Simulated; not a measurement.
**r2SCAN/cc-pVTZ run of AsH3 (arsine)**

What is the electronic atomisation energy of AsH3 (arsine) at r2SCAN/cc-pVTZ? 

The results are computed with an electronic-structure code.

35 further runs of the same task are left out: 1 that didn't finish, 34 set aside as unsound or not needed.

### Step 1. The structure to begin with

AsH3 has 4 atoms, charge 0, and is taken as a singlet. As SMILES, `[AsH3]`. The shape is that of a PBE0-D4/def2-TZVP optimisation.

Bond lengths: As1–H2 1.522 Å, As1–H3 1.522 Å, As1–H4 1.522 Å. Angles: H2–As1–H3 92.0°, H2–As1–H4 92.0°, H3–As1–H4 92.0°.

### Step 2. A single-point energy at r2SCAN/cc-pVTZ

input.yaml reads:

```yaml
basis:
  gaussian:
    orbitals: cc-pVTZ
crystal:
  periodic: [false, false, false]
  atoms:
    - {symbol: As, position_ang: [-0.215800, 0.487600, -0.346000]}
    - {symbol: H, position_ang: [0.349900, 0.630300, 1.059400]}
    - {symbol: H, position_ang: [-1.068000, -0.705500, 0.061100]}
    - {symbol: H, position_ang: [0.933900, -0.412500, -0.774500]}
hamiltonian:
  xc: {name: r2SCAN}
accuracy: high
output: {orbitals: {seedname: orbitals}}
```

Started as:

```sh
$ dft run input.yaml --threads 1 --pin off --max-ram 3480MiB --events-out events.jsonl --progress --plain --runs-dir runs
```

Log:

```text
Warning: RAYON_NUM_THREADS=1 ignored (pool sized by the plan → 1); use --threads N
Functional definition: r2SCAN
  name "r2SCAN"
  parameter k0 = 0.174
  parameter k1 = 0.065
  parameter a1 = 4.9479
  exchange = r2scan_x(k0 = k0, k1 = k1, a1 = a1)
  correlation = r2scan_c
1362 factors; integrals over basis functions are off by at most 4.0e-9 eV
mean field evaluation 1: about -60890.2866 eV, gradient 1.2e1 eV
mean field evaluation 2: about -60890.5725 eV, gradient 6.2e0 eV
mean field evaluation 4: about -60890.6820 eV, gradient 2.3e-1 eV
mean field evaluation 8: about -60890.6733 eV, gradient 1.6e-3 eV
mean field evaluation 16: about -60890.6733 eV, gradient 2.8e-7 eV
mean field -60890.67330778 eV, -2237.6909708801 hartree, gradient 4.1e-8 eV, S^2 0.000000; 0 other end points of the search recorded, 0 dependent functions left out
reference -60890.67330841 eV, -2237.6909709033 hartree; 18, 18 occupied and 67, 67 virtual orbitals, 1362 factors
Total energy: -60890.67330841 eV, -2237.6909709033 hartree
```

Run time: 8.4 s. Hardware: 1 thread of Intel Xeon Platinum 8175M at 2.50GHz (Skylake/Cascade Lake), shared host; peak memory 0.19 GiB.

### Step 3. The As atom at the same level

molecule.yaml reads:

```yaml
crystal:
  periodic: [false, false, false]
  atoms:
    - {symbol: As, position_ang: [0.000000, 0.000000, 0.000000]}
basis:
  gaussian:
    orbitals: cc-pVTZ
magnetization:
  spin_polarized: true
  initial_magnetization: 3
hamiltonian:
  xc: {name: r2SCAN}
accuracy: high
```

Run the same way, it converges to -2235.84156 Eh (log not shown).

### Step 4. The H atom, same level

job.yaml reads:

```yaml
crystal:
  periodic: [false, false, false]
  atoms:
    - symbol: H
      position_ang: [0.000000, 0.000000, 0.000000]
basis:
  gaussian:
    orbitals: cc-pVTZ
magnetization:
  spin_polarized: true
  initial_magnetization: 1
hamiltonian:
  xc: {name: r2SCAN}
accuracy: high
```

Run the same way, it converges to -0.49993 Eh (log not shown).

### Step 5. Results

At r2SCAN/cc-pVTZ:

```
                     quantity           value
       molecule: total energy  -2237.69097 Eh
        molecule: HOMO energy        -7.00 eV
        molecule: LUMO energy         0.03 eV
      molecule: HOMO–LUMO gap         7.03 eV
        As atom: total energy  -2235.84156 Eh
                As atom: ⟨S²⟩           3.751
         H atom: total energy     -0.49993 Eh
                 H atom: ⟨S²⟩           0.750
electronic atomisation energy        9.514 eV
```

**Reading.** Taking the molecule apart into free atoms costs 9.51 eV (918 kJ/mol), before zero-point energy and without spin-orbit coupling.
